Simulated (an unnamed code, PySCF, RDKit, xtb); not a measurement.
# Solving CH3ClGeSi, step by step, part 2 of 2

Given the formula CH3ClGeSi and nothing else, which arrangement of the atoms is the most stable in the gas at 298.15 K, and what are its properties?

xtb, the unnamed code and PySCF; isolated molecules.

### Step 11. c902a at MP2/def2-TZVPP

input.yaml reads:

```yaml
basis:
  gaussian:
    orbitals: def2-TZVPP
crystal:
  periodic: [false, false, false]
  atoms:
    - {symbol: C, position_ang: [0.680743, 0.374886, -0.860825]}
    - {symbol: Cl, position_ang: [0.845501, 3.282707, -1.170149]}
    - {symbol: Ge, position_ang: [0.019024, 1.327695, -2.544639]}
    - {symbol: Si, position_ang: [2.311716, 1.369658, -1.169396]}
    - {symbol: H, position_ang: [0.770697, -0.726663, -0.972850]}
    - {symbol: H, position_ang: [1.865936, 1.357115, -2.849048]}
    - {symbol: H, position_ang: [0.127326, 0.641763, 0.056872]}
correlation:
  method: mp2
  frozen_orbitals: {Ge: 9, C: 1, Si: 5, Cl: 5, H: 0}
```

Launch:

```
$ dft run input.yaml --threads 2 --pin off --max-ram 4350MiB --events-out events.jsonl --progress --plain --runs-dir runs
```

Log, cut to the lines that bear on the results:

```text
Warning: RAYON_NUM_THREADS=2 ignored (pool sized by the plan → 2); use --threads N
Functional definition: HF
  name "HF"
[...]
1244 factors; integrals over basis functions are off by at most 9.2e-4 eV
[...]
mean field -77918.06205594 eV, -2863.4359657962 hartree, gradient 1.2e-6 eV, S^2 0.000000; 0 other end points of the search recorded, 0 dependent functions left out
20 core orbitals not correlated: weight in the atoms' cores, before any rotation towards them, 1.000 or more for the frozen orbitals, at most 0.000 for the correlated occupied ones
reference -77918.06205594 eV, -2863.4359657962 hartree; 16, 16 occupied and 169, 169 virtual orbitals, 1244 factors
second order -19.44190422 eV of doubles, -0.00000000 eV of singles
Total energy: -77937.50396016 eV, -2864.1504425982 hartree
```

Wall time 5.4 s (2 threads of Arm Neoverse V1, shared host).

### Step 12. c385a at CCSD(T)/def2-SVP

input.yaml reads:

```yaml
crystal:
  periodic: [false, false, false]
  atoms:
    - {symbol: C, position_ang: [-1.461100, -0.655329, -1.777244]}
    - {symbol: Cl, position_ang: [0.974369, -1.813121, -0.333103]}
    - {symbol: Ge, position_ang: [-1.079201, -2.410031, -2.222161]}
    - {symbol: Si, position_ang: [-0.265870, -0.025342, -0.557239]}
    - {symbol: H, position_ang: [0.688529, 1.056423, -0.970985]}
    - {symbol: H, position_ang: [-0.744819, 0.287763, 0.830151]}
    - {symbol: H, position_ang: [-2.299358, -0.071661, -2.195147]}
basis:
  gaussian: {orbitals: def2-SVP}
total_charge: 0
magnetization: {spin_polarized: false, initial_magnetization: 0}
correlation: {method: ccsd_t, frozen_orbitals: {Ge: 9, C: 1, Si: 5, Cl: 5, H: 0}}
```

Launch:

```
$ dft run input.yaml --threads 2 --pin off --max-ram 4350MiB --events-out events.jsonl --progress --plain --runs-dir runs
```

Log, cut to the lines that bear on the results:

```text
Warning: RAYON_NUM_THREADS=2 ignored (pool sized by the plan → 2); use --threads N
[... 2 set-up lines as earlier in the session ...]
[...]
940 factors; integrals over basis functions are off by at most 1.0e-3 eV
[...]
mean field -77903.06862216 eV, -2862.8849672679 hartree, gradient 5.9e-6 eV, S^2 0.000000; 0 other end points of the search recorded, 0 dependent functions left out; unrestricted orbitals would lower it
20 core orbitals not correlated: weight in the atoms' cores, before any rotation towards them, 1.000 or more for the frozen orbitals, at most 0.000 for the correlated occupied ones
reference -77903.06862216 eV, -2862.8849672679 hartree; 16, 16 occupied and 61, 61 virtual orbitals, 940 factors
second order -15.53376430 eV of doubles, -0.00000000 eV of singles
cycle   1  -15.84233293 eV  change   -3.1e-1 eV  update   1.1e-1
[...]
cycle   9  -16.46149222 eV  change    2.8e-5 eV  update   2.7e-5
perturbative correction -0.58691992 eV, -0.0215689092 hartree
Total energy: -77920.11703430 eV, -2863.5114848581 hartree
```

It took 6 s on 2 threads of Arm Neoverse V1, shared host.

For c385a, c350ar, c701a the log finds that unrestricted Hartree-Fock orbitals lie lower, a sign to watch the closed-shell reference there.

### Step 13. Putting it together

Energies in kcal/mol from c385a; G adds the thermal terms to the CCSD(T)/def2-SVP + MP2/def2-TZVPP - MP2/def2-SVP energy.

| label | SMILES | spin | BLYP-D3(BJ)/def2-SVP | HF/def2-SVP | MP2/def2-SVP | CCSD(T)/def2-SVP + MP2/def2-TZVPP - MP2/def2-SVP | G | share at equilibrium | T1 |
| --- | --- | --- | --- | --- | --- | --- | --- | --- | --- |
| c385a | Cl[SiH2][CH]=[Ge] | singlet | 0.0 | 0.0 | 0.0 | 0.0 | 0.0 | 43.2 % | 0.014 |
| c701a | Cl[SiH2][CH]=[Ge] | singlet | 3.4 | 0.8 | 1.6 | 1.5 | 0.0 | 40.7 % | 0.013 |
| c350ar | [Cl][SiH2]1[CH][Ge]1 ‡ | singlet | 3.3 | 6.2 | 2.3 | 1.2 | 0.6 | 15.0 % | 0.013 |
| c902a | [H]1[Si]2[CH2][Ge]1[Cl]2 ‡ | singlet | -2.5 | 10.5 | 6.5 | 1.4 | 2.1 | 1.2 % | 0.016 |

‡ marks the bonded skeleton alone, with all bonds drawn single: no Lewis structure was assigned that passes a check against the bond lengths.

Lowest found: c385a, `Cl[SiH2][CH]=[Ge]`, a singlet of point group Cs. Bond lengths: C1–Ge3 1.850 Å, C1–Si4 1.820 Å, Cl2–Si4 2.187 Å, Si4–H5 1.501 Å, Si4–H6 1.501 Å, C1–H7 1.104 Å. Angles: Ge3–C1–Si4 110.7°, C1–Si4–Cl2 99.1°, Ge3–C1–H7 124.6°, Si4–C1–H7 124.7°, C1–Si4–H5 118.8°, C1–Si4–H6 118.8°, Cl2–Si4–H5 104.9°, Cl2–Si4–H6 104.9°, H5–Si4–H6 107.9°.

```xyz
7

C    -1.4611   -0.6553   -1.7772
Cl    0.9744   -1.8131   -0.3331
Ge   -1.0792   -2.4100   -2.2222
Si   -0.2659   -0.0253   -0.5572
H     0.6885    1.0564   -0.9710
H    -0.7448    0.2878    0.8302
H    -2.2994   -0.0717   -2.1951
```

### Step 14. Density, orbitals and dipole (PBE0/def2-TZVPD)

input.yaml, as its differences from that of step 12:

```diff
@@ -11,5 +11,4 @@
 basis:
-  gaussian: {orbitals: def2-SVP}
-total_charge: 0
-magnetization: {spin_polarized: false, initial_magnetization: 0}
-correlation: {method: ccsd_t, frozen_orbitals: {Ge: 9, C: 1, Si: 5, Cl: 5, H: 0}}
+  gaussian: {orbitals: def2-TZVPD}
+hamiltonian: {xc: {name: PBE0}}
+output: {forces: true, orbitals: {seedname: orbitals}}
```

Launch:

```
$ dft run input.yaml --threads 2 --pin off --max-ram 4350MiB --events-out events.jsonl --progress --plain --runs-dir runs
```

Log, cut to the lines that bear on the results:

```text
Warning: RAYON_NUM_THREADS=2 ignored (pool sized by the plan → 2); use --threads N
Functional definition: PBE0
  name "PBE0"
[...]
1357 factors; their error is unknown
[...]
mean field -77989.57138857 eV, -2866.0638852999 hartree, gradient 3.7e-5 eV, S^2 0.000000; 0 other end points of the search recorded, 0 dependent functions left out
[...]
reference -77989.57143030 eV, -2866.0638868332 hartree; 36, 36 occupied and 171, 171 virtual orbitals, 1357 factors
[...]
Atom 2 at    -1.079201    -2.410031    -2.222161 Å, force    -0.009996     0.917002     0.383412 eV/Å
Atom 3 at    -0.265870    -0.025342    -0.557239 Å, force     0.053855    -0.518507    -0.178138 eV/Å
Atom 4 at     0.688529     1.056423    -0.970985 Å, force    -0.154958    -0.226472     0.057944 eV/Å
Atom 5 at    -0.744819     0.287763     0.830151 Å, force     0.088652    -0.095689    -0.248243 eV/Å
Atom 6 at    -2.299358    -0.071661    -2.195147 Å, force     0.434150    -0.302056     0.216416 eV/Å
Dipole moment:    -0.221527     0.062765    -0.149508 e Å
```

It took 8.7 s on 2 threads of Arm Neoverse V1, shared host; peak memory 0.64 GiB.

### Step 15. Frequencies after a tight-binding relaxation (GFN2-xTB)

start.xyz reads:

```xyz
7
c385a
C     -1.461100    -0.655329    -1.777244
Cl     0.974369    -1.813121    -0.333103
Ge    -1.079201    -2.410031    -2.222161
Si    -0.265870    -0.025342    -0.557239
H      0.688529     1.056423    -0.970985
H     -0.744819     0.287763     0.830151
H     -2.299358    -0.071661    -2.195147
```

Launch:

```
$ xtb start.xyz --gfn 2 --ohess tight
```

Log, cut to the lines that bear on the results:

```text
[...]
         ::                     SUMMARY                     ::
         :::::::::::::::::::::::::::::::::::::::::::::::::::::
         :: total energy             -11.888091136875 Eh    ::
         :: gradient norm              0.000195884947 Eh/a0 ::
         :: HOMO-LUMO gap              2.769115641067 eV    ::
         ::.................................................::
         :: SCC energy               -11.958936365471 Eh    ::
         :: -> isotropic ES            0.011789883098 Eh    ::
         :: -> anisotropic ES          0.000009183456 Eh    ::
         :: -> anisotropic XC         -0.011163372763 Eh    ::
         :: -> dispersion             -0.005887925217 Eh    ::
         :: repulsion energy           0.070845228596 Eh    ::
         :: add. restraining           0.000000000000 Eh    ::
         :: total charge               0.000000000000 e     ::
         :::::::::::::::::::::::::::::::::::::::::::::::::::::
[...]
          | TOTAL ENERGY              -11.888091136861 Eh   |
          | TOTAL ENTHALPY            -11.849356700985 Eh   |
          | TOTAL FREE ENERGY         -11.887465104720 Eh   |
          | GRADIENT NORM               0.000195272035 Eh/α |
[...]
```

### Step 16. Electronic excitations (TD-CAM-B3LYP/def2-SVPD)

An in-house driver calls PySCF's response routines at TD-CAM-B3LYP/def2-SVPD; it has no typed input.

Log:

```text
coarse grid: 32744 points
cycle   1  E = -2866.1210522584  dE = -4.845e-01  |g| = 5.859e-01  |ddm| = 2.968e+00
cycle   2  E = -2866.0548780347  dE =  6.617e-02  |g| = 7.664e-01  |ddm| = 1.439e+00
cycle   3  E = -2866.1987224104  dE = -1.438e-01  |g| = 1.011e-01  |ddm| = 8.291e-01
cycle   4  E = -2866.2019666306  dE = -3.244e-03  |g| = 2.957e-02  |ddm| = 1.507e-01
cycle   5  E = -2866.2022220733  dE = -2.554e-04  |g| = 5.603e-03  |ddm| = 4.273e-02
cycle   6  E = -2866.2022323404  dE = -1.027e-05  |g| = 2.419e-03  |ddm| = 1.170e-02
cycle   7  E = -2866.2022344420  dE = -2.102e-06  |g| = 5.401e-04  |ddm| = 4.043e-03
final grid: 64040 points
cycle   8  E = -2866.2021902715  dE = -2.026e-07  |g| = 3.548e-04  |ddm| = 2.002e-03
cycle   9  E = -2866.2021902993  dE = -2.786e-08  |g| = 3.748e-04  |ddm| = 7.743e-04
cycle  10  E = -2866.2021903245  dE = -2.519e-08  |g| = 6.478e-05  |ddm| = 3.984e-04
cycle  11  E = -2866.2021903279  dE = -3.356e-09  |g| = 6.177e-05  |ddm| = 1.644e-04
cycle  12  E = -2866.2021903298  dE = -1.894e-09  |g| = 7.289e-06  |ddm| = 1.517e-04
cycle  13  E = -2866.2021903298  dE = -3.365e-11  |g| = 1.863e-06  |ddm| = 1.925e-05
converged SCF energy = -2866.2021903298

Static polarisability (au): isotropic 86.066, principal 66.564 83.366 108.270

Singlet excitations
state   eV       nm        f      main configurations
  1   2.9514    420.1   0.00161   H->L 0.99
  2   3.9819    311.4   0.02725   H-1->L 0.96
  3   4.4700    277.4   0.01721   H-1->L+1 0.97
  4   4.5717    271.2   0.13541   H->L+1 0.93
  5   5.1069    242.8   0.00026   H->L+2 0.96
  6   6.1033    203.1   0.05507   H->L+3 0.79, H->L+4 0.15
  7   6.2549    198.2   0.05748   H-1->L+2 0.88
  8   6.2713    197.7   0.00443   H-2->L 0.93

Triplet excitations (Tamm-Dancoff, eV): 2.5308 2.6691 3.0340
```

The roots found:

| excited state | energy (eV) | strength |
| --- | --- | --- |
| 1 | 2.951 | 0.0016 |
| 2 | 3.982 | 0.0272 |
| 3 | 4.470 | 0.0172 |
| 4 | 4.572 | 0.1354 |
| 5 | 5.107 | 0.0003 |
| 6 | 6.103 | 0.0551 |
| 7 | 6.255 | 0.0575 |
| 8 | 6.271 | 0.0044 |

### Step 17. NMR shieldings (GIAO PBE0/pcSseg-1)

An in-house driver calls PySCF's response routines at GIAO PBE0/pcSseg-1; it has no typed input.

Log:

```text
coarse grid: 32744 points
cycle   1  E = -2865.6444680230  dE = -4.921e-01  |g| = 9.719e-01  |ddm| = 2.657e+00
cycle   2  E = -2865.2836290376  dE =  3.608e-01  |g| = 1.399e+00  |ddm| = 1.794e+00
cycle   3  E = -2865.7193599251  dE = -4.357e-01  |g| = 3.736e-01  |ddm| = 1.574e+00
cycle   4  E = -2865.7661041210  dE = -4.674e-02  |g| = 7.611e-02  |ddm| = 4.620e-01
cycle   5  E = -2865.7671244059  dE = -1.020e-03  |g| = 2.081e-02  |ddm| = 9.341e-02
cycle   6  E = -2865.7672341573  dE = -1.098e-04  |g| = 5.451e-03  |ddm| = 3.286e-02
cycle   7  E = -2865.7672425243  dE = -8.367e-06  |g| = 1.021e-03  |ddm| = 6.723e-03
final grid: 64040 points
cycle   8  E = -2865.7672171114  dE =  1.572e-07  |g| = 1.282e-03  |ddm| = 2.219e-03
cycle   9  E = -2865.7672161672  dE =  9.442e-07  |g| = 2.200e-03  |ddm| = 3.307e-03
cycle  10  E = -2865.7672174784  dE = -1.311e-06  |g| = 4.027e-04  |ddm| = 2.350e-03
cycle  11  E = -2865.7672175270  dE = -4.864e-08  |g| = 1.777e-05  |ddm| = 4.039e-04
cycle  12  E = -2865.7672175271  dE = -8.595e-11  |g| = 5.204e-06  |ddm| = 2.395e-05
converged SCF energy = -2865.7672175271

GIAO shielding tensors (ppm)
atom      isotropic    diamagn.    paramagn.     s11        s22        s33       span
  0 C       18.848     264.023    -245.175   -220.680    121.487    155.736    376.415
  1 Cl     991.348    1148.880    -157.532    966.401   1003.563   1004.080     37.679
  2 Ge     171.612    2754.159   -2582.547   -717.525   -344.025   1576.388   2293.913
  3 Si     347.009     877.572    -530.563    303.570    333.314    404.144    100.573
  4 H       24.955      27.821      -2.865     22.078     22.769     30.019      7.941
  5 H       24.956      28.080      -3.124     22.078     22.769     30.019      7.941
  6 H       23.091      28.763      -5.672     13.808     26.914     28.551     14.743
```

Isotropic shieldings, averaged over atoms that the bond graph makes equivalent (absolute, not shifts):

| atoms | shielding (ppm) |
| --- | --- |
| C1 | 18.8 |
| Cl2 | 991.3 |
| Ge3 | 171.6 |
| Si4 | 347.0 |
| H5, H6 | 24.96 |
| H7 | 23.09 |

### Step 18. The cation at the same geometry (PBE0/def2-TZVPD)

input.yaml reads:

```yaml
crystal:
  periodic: [false, false, false]
  atoms:
    - symbol: C
      position_ang: [-1.461100, -0.655329, -1.777244]
    - symbol: Cl
      position_ang: [0.974369, -1.813121, -0.333103]
    - symbol: Ge
      position_ang: [-1.079201, -2.410031, -2.222161]
    - symbol: Si
      position_ang: [-0.265870, -0.025342, -0.557239]
    - symbol: H
      position_ang: [0.688529, 1.056423, -0.970985]
    - symbol: H
      position_ang: [-0.744819, 0.287763, 0.830151]
    - symbol: H
      position_ang: [-2.299358, -0.071661, -2.195147]
basis:
  gaussian:
    orbitals: def2-TZVPD
total_charge: 1
magnetization:
  spin_polarized: true
  initial_magnetization: 1
hamiltonian:
  xc: pbe0
```

Launch:

```
$ dft run input.yaml --threads 2 --pin off --max-ram 4350MiB --events-out events.jsonl --progress --plain --runs-dir runs
```

Log, cut to the lines that bear on the results:

```text
Warning: RAYON_NUM_THREADS=2 ignored (pool sized by the plan → 2); use --threads N
[... 2 set-up lines as earlier in the session ...]
[...]
1357 factors; their error is unknown
[...]
mean field -77981.19050306 eV, -2865.7558934382 hartree, gradient 1.7e-5 eV, S^2 0.754647; 2 other end points of the search recorded, 0 dependent functions left out
reference -77981.19054371 eV, -2865.7558949318 hartree; 36, 35 occupied and 171, 172 virtual orbitals, 1357 factors
Total energy: -77981.19054371 eV, -2865.7558949318 hartree
```

It took 23 s on 2 threads of Arm Neoverse V1, shared host; peak memory 0.84 GiB.

Difference from the parent: 8.38 eV.

### Step 19. The anion at the same geometry (PBE0/def2-TZVPD)

input.yaml reads:

```yaml
crystal:
  periodic: [false, false, false]
  atoms:
    - {symbol: C, position_ang: [-1.461100, -0.655329, -1.777244]}
    - {symbol: Cl, position_ang: [0.974369, -1.813121, -0.333103]}
    - {symbol: Ge, position_ang: [-1.079201, -2.410031, -2.222161]}
    - {symbol: Si, position_ang: [-0.265870, -0.025342, -0.557239]}
    - {symbol: H, position_ang: [0.688529, 1.056423, -0.970985]}
    - {symbol: H, position_ang: [-0.744819, 0.287763, 0.830151]}
    - {symbol: H, position_ang: [-2.299358, -0.071661, -2.195147]}
basis:
  gaussian: {orbitals: def2-TZVPD}
total_charge: -1
magnetization: {spin_polarized: true, initial_magnetization: 1}
hamiltonian: {xc: pbe0}
scf: {lower_state_search: off}
```

Launch:

```
$ dft run input.yaml --threads 2 --pin off --max-ram 4350MiB --events-out events.jsonl --progress --plain --runs-dir runs
```

Log, cut to the lines that bear on the results:

```text
Warning: RAYON_NUM_THREADS=2 ignored (pool sized by the plan → 2); use --threads N
[... 2 set-up lines as earlier in the session ...]
[...]
1357 factors; their error is unknown
[...]
mean field -77990.13461568 eV, -2866.0845835145 hartree, gradient 9.6e-6 eV, S^2 0.758309; 0 other end points of the search recorded, 0 dependent functions left out
reference -77990.13466041 eV, -2866.0845851582 hartree; 37, 36 occupied and 170, 171 virtual orbitals, 1357 factors
Total energy: -77990.13466041 eV, -2866.0845851582 hartree
Checks for a lower state left out: stability, starts, cluster_reference, orbital_swaps, neighbouring_geometries, increment
```

It took 10 s on 2 threads of Arm Neoverse V1, shared host; peak memory 0.74 GiB.

Parent less the species with the added electron: 0.56 eV.

### Step 20. The triplet at the same geometry (PBE0/def2-TZVPD)

input.yaml reads:

```yaml
crystal:
  periodic: [false, false, false]
  atoms:
    - symbol: C
      position_ang: [-1.461100, -0.655329, -1.777244]
    - symbol: Cl
      position_ang: [0.974369, -1.813121, -0.333103]
    - symbol: Ge
      position_ang: [-1.079201, -2.410031, -2.222161]
    - symbol: Si
      position_ang: [-0.265870, -0.025342, -0.557239]
    - symbol: H
      position_ang: [0.688529, 1.056423, -0.970985]
    - symbol: H
      position_ang: [-0.744819, 0.287763, 0.830151]
    - symbol: H
      position_ang: [-2.299358, -0.071661, -2.195147]
basis:
  gaussian:
    orbitals: def2-TZVPD
magnetization:
  spin_polarized: true
  initial_magnetization: 2
hamiltonian:
  xc: {name: PBE0}
```

Launch:

```
$ dft run input.yaml --threads 2 --pin off --max-ram 4350MiB --events-out events.jsonl --progress --plain --runs-dir runs
```

Log, cut to the lines that bear on the results:

```text
Warning: RAYON_NUM_THREADS=2 ignored (pool sized by the plan → 2); use --threads N
[... 2 set-up lines as earlier in the session ...]
[...]
1357 factors; their error is unknown
[...]
mean field -77987.10296336 eV, -2865.9731723465 hartree, gradient 2.6e-6 eV, S^2 2.009369; 8 other end points of the search recorded, 0 dependent functions left out
reference -77987.10300861 eV, -2865.9731740092 hartree; 37, 35 occupied and 170, 172 virtual orbitals, 1357 factors
Total energy: -77987.10300861 eV, -2865.9731740092 hartree
```

Wall time 96 s (2 threads of Arm Neoverse V1, shared host); peak memory 1.2 GiB.

It lies 2.47 eV above the singlet.

### Step 21. Outcome

What follows sums up all 2 parts.

```
                                                       quantity                                                                                 value
                                         lowest structure found                                                        Cl[SiH2][CH]=[Ge], singlet, Cs
                                                  next finalist                                  Cl[SiH2][CH]=[Ge], singlet, 0.0 kcal/mol higher in G
                      share at equilibrium, among the finalists                                                                                43.2 %
                                                         funnel  145 starts, 98 minima at GFN2-xTB, 20 screening runs, 3 rescued, 6 relaxed, 4 ranked
harmonic wavenumbers, lowest and highest (BLYP-D3(BJ)/def2-SVP)                                                                     105 and 3087 cm⁻¹
                            rotational constants, same geometry                                                         0.1464, 0.06339, 0.04493 cm⁻¹
                                dipole moment (PBE0/def2-TZVPD)                                                                                1.32 D
                                  HOMO energy (PBE0/def2-TZVPD)                                                                              -6.61 eV
                                  LUMO energy (PBE0/def2-TZVPD)                                                                              -2.19 eV
                                HOMO–LUMO gap (PBE0/def2-TZVPD)                                                                               4.42 eV
                     lowest excitation (TD-CAM-B3LYP/def2-SVPD)                                                                   2.95 eV (f = 0.002)
                   strongest of the states computed, same level                                                                   4.57 eV (f = 0.135)
            lowest triplet excitation, same level, Tamm-Dancoff                                                                               2.53 eV
                                     vertical ionisation energy                                                                               8.38 eV
                                     vertical electron affinity                                                                               0.56 eV
                                  vertical triplet less singlet                                                                              +2.47 eV
```

**Reading.** The lowest structure found is `Cl[SiH2][CH]=[Ge]`. The next finalist is drawn with the same bonds. At 0.0 kcal/mol the two aren't resolved. HF/def2-SVP and MP2/def2-SVP already put its bonding pattern lowest among the structures in one piece; BLYP-D3(BJ)/def2-SVP favours the singlet [H]1[Si]2[CH2][Ge]1[Cl]2 ‡. 4 minima inside the window were never screened. Lowest found is not proven lowest: the search is finite, and each finalist counts with one conformer. Patterns outside the rules of the enumeration were met only by chance.

‡ marks the bonded skeleton alone, with all bonds drawn single: no Lewis structure was assigned that passes a check against the bond lengths.
